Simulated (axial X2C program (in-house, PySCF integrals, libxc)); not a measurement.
# AtSn: EOM-IP-CCSD levels

Wanted for AtSn: EOM-IP-CCSD levels, at the two-component level.

The runs use an in-house X2C program for linear molecules on PySCF integrals; two-component X2C with atomic mean-field terms, At dyall-acv3z, Sn dyall-acv3z.

All values are calculated.

### 1 The job

Input file task.json:

```json
{"zs": [85, 50], "q": 0, "bas": ["dyall-acv3z", "dyall-acv3z"], "r0": 2.87, "eom": "ip", "rq": -1, "thr": -1.0, "nmax": 95, "grid": [1, 0.96, 1.045, 0.92, 1.09, 1.15]}
```

Keys: zs atomic numbers; q charge; bas basis sets; r0 starting distance in Å; eom kind of EOM run; thr threshold in hartree for freezing inner shells (an s shell follows its p shell); nmax most natural virtual spinors; grid distances as factors.

The run is started by

```bash
$ python soeom.py task.json out
```

Nuclei are Gaussian, cores are contracted, and the Gaunt term is on.

### 2 EOM-IP-CCSD at 3.041 Å

Reference: the closed shell AtSn⁻; 12 electrons correlated, 94 virtual spinors; roots sought by Ω: 1/2: 4, 3/2: 3, 5/2: 1.

Output:

```text
two-component X2C + atomic mean field  HF
basis functions 309  fitting functions 1635  grid points 5806
iter        total energy     max residual
   1     -29049.665105492     1.16e+00
   2     -29049.712473856     1.25e-02
   3     -29049.713624650     2.80e-02
   4     -29049.713860054     5.17e-03
   5     -29049.713888302     1.07e-03
   6     -29049.713891446     6.20e-04
   7     -29049.713891807     7.06e-05
   8     -29049.713891862     3.98e-05
   9     -29049.713891867     1.62e-05
  10     -29049.713891868     4.54e-06
  11     -29049.713891868     2.69e-06
  12     -29049.713891868     1.95e-06
converged
one-electron -41194.59651504  Coulomb 12010.77380458  exact exchange -578.96168678  xc functional 0.00000000  nuclear repulsion 739.56039014  atomic mean-field constant -26.48988477
correlated 12  virtual 356  natural virtual 94  E(MP2) -0.206894152  MP2 remainder -0.011218248
iter   CCSD correlation   residual
   1     -0.214177496   1.50e-01
   2     -0.222550335   8.01e-02
   3     -0.224340950   5.11e-02
   4     -0.225321837   3.57e-02
   5     -0.225912074   1.66e-02
   6     -0.225984356   6.04e-03
   7     -0.226017136   2.04e-03
   8     -0.226030155   7.01e-04
   9     -0.226027037   2.69e-04
  10     -0.226028373   1.03e-04
  11     -0.226027779   4.05e-05
  12     -0.226027992   2.35e-05
  13     -0.226027975   1.56e-05
(T) -0.011562571  T1 0.0185  D1 0.0314  max T2 0.276
EOM-IP-CCSD roots
2*Omega      energy/Eh   energy/eV  one-particle weight
    1       0.05838604      1.5888      0.935
    1       0.14672605      3.9926      0.914
    1       0.19660568      5.3499      0.006
    1       0.22310410      6.0710      0.132
    3       0.11849446      3.2244      0.045
    3       0.14364892      3.9089      0.794
    3       0.20904676      5.6885      0.001
    5       0.21800141      5.9321      0.000
```

T1 in the output is the amplitude norm over the root of the electron number; divide by √2 for the Lee–Taylor value.

| Ω | vertical IE (eV) | above lowest (cm⁻¹) | spinor | weight |
| --- | --- | --- | --- | --- |
| 1/2 | 1.589 | 0 | 85% Sn pπ | 0.94 |
| 3/2 | 3.909 | 18710 | 87% At pπ | 0.79 |
| 1/2 | 3.993 | 19390 | 41% At pσ, 24% At pπ, 18% Sn pσ | 0.91 |

Wall time 11 s (1 thread of Arm Neoverse V1, shared host); peak memory 0.88 GiB.

### 3 EOM-IP-CCSD at 2.919 Å

| Ω | vertical IE (eV) | above lowest (cm⁻¹) | spinor | weight |
| --- | --- | --- | --- | --- |
| 1/2 | 1.442 | 0 | 82% Sn pπ, 7% At dπ | 0.94 |
| 3/2 | 4.037 | 20930 | 85% At pπ | 0.84 |
| 1/2 | 4.063 | 21140 | 38% At pσ, 21% At pπ, 20% Sn pσ | 0.91 |

Run time: 19 s. Hardware: 1 thread of Arm Neoverse V1, shared host; peak memory 0.97 GiB.

### 4 EOM-IP-CCSD at 3.178 Å

| Ω | vertical IE (eV) | above lowest (cm⁻¹) | spinor | weight |
| --- | --- | --- | --- | --- |
| 1/2 | 1.753 | 0 | 86% Sn pπ | 0.93 |
| 3/2 | 3.792 | 16440 | 89% At pπ | 0.66 |
| 1/2 | 3.894 | 17270 | 44% At pσ, 26% At pπ, 17% Sn pσ | 0.92 |

Run time: 16 s. Hardware: 1 thread of Arm Neoverse V1, shared host; peak memory 1 GiB.

### 5 EOM-IP-CCSD at 2.798 Å

| Ω | vertical IE (eV) | above lowest (cm⁻¹) | spinor | weight |
| --- | --- | --- | --- | --- |
| 1/2 | 1.294 | 0 | 80% Sn pπ, 9% At dπ | 0.94 |
| 1/2 | 4.107 | 22680 | 35% At pσ, 23% Sn pσ, 18% At pπ | 0.91 |
| 3/2 | 4.185 | 23310 | 83% At pπ, 6% Sn dπ | 0.87 |

It took 16 s on 1 thread of Arm Neoverse V1, shared host; peak memory 1 GiB.

### 6 EOM-IP-CCSD at 3.315 Å

| Ω | vertical IE (eV) | above lowest (cm⁻¹) | spinor | weight |
| --- | --- | --- | --- | --- |
| 1/2 | 1.916 | 0 | 87% Sn pπ | 0.93 |
| 1/2 | 3.786 | 15090 | 46% At pσ, 27% At pπ, 15% Sn pσ | 0.92 |

Run time: 20 s. Hardware: 1 thread of Arm Neoverse V1, shared host; peak memory 1 GiB.

### 7 EOM-IP-CCSD at 3.497 Å

| Ω | vertical IE (eV) | above lowest (cm⁻¹) | spinor | weight |
| --- | --- | --- | --- | --- |
| 1/2 | 2.128 | 0 | 86% Sn pπ | 0.92 |
| 3/2 | 3.377 | 10070 | 93% At pπ | 0.74 |
| 1/2 | 3.640 | 12200 | 48% At pσ, 28% At pπ, 13% Sn pσ | 0.92 |

Wall time 18 s (1 thread of Arm Neoverse V1, shared host); peak memory 1 GiB.

### 8 Curves of the states

Energies in eV from the lowest point of the lowest state; states are followed by energy order within each Ω.

| R (Å) | (1)Ω=1/2 | (2)Ω=1/2 |
| --- | --- | --- |
| 2.798 | 0.0000 | 2.8125 |
| 2.919 | 0.0230 | 2.6438 |
| 3.041 | 0.1312 | 2.5350 |
| 3.178 | 0.3160 | 2.4574 |
| 3.315 | 0.5389 | 2.4092 |
| 3.497 | 0.8605 | 2.3728 |

### 9 What came out

| quantity | value |
| --- | --- |
| lowest root at 3.041 Å | Ω = 1/2, 1.589 eV |
| next root led by one particle | Ω = 3/2, about 18710 cm⁻¹ higher |
| T1 of the reference | 0.013 |

Removing an electron from the reference determinant of AtSn⁻ costs 1.59 eV and empties a spinor of 85% Sn pπ. The closed-shell reference lies 0.35 eV above the lowest determinant found, so these energies count from an excited configuration. Errors of 0.1 to 0.3 eV are usual at this size, and roots led by higher excitations are left out, so the list is incomplete, and low states of that kind can be missing. T1 or the largest double amplitude of the reference is raised, which lowers the reliability.
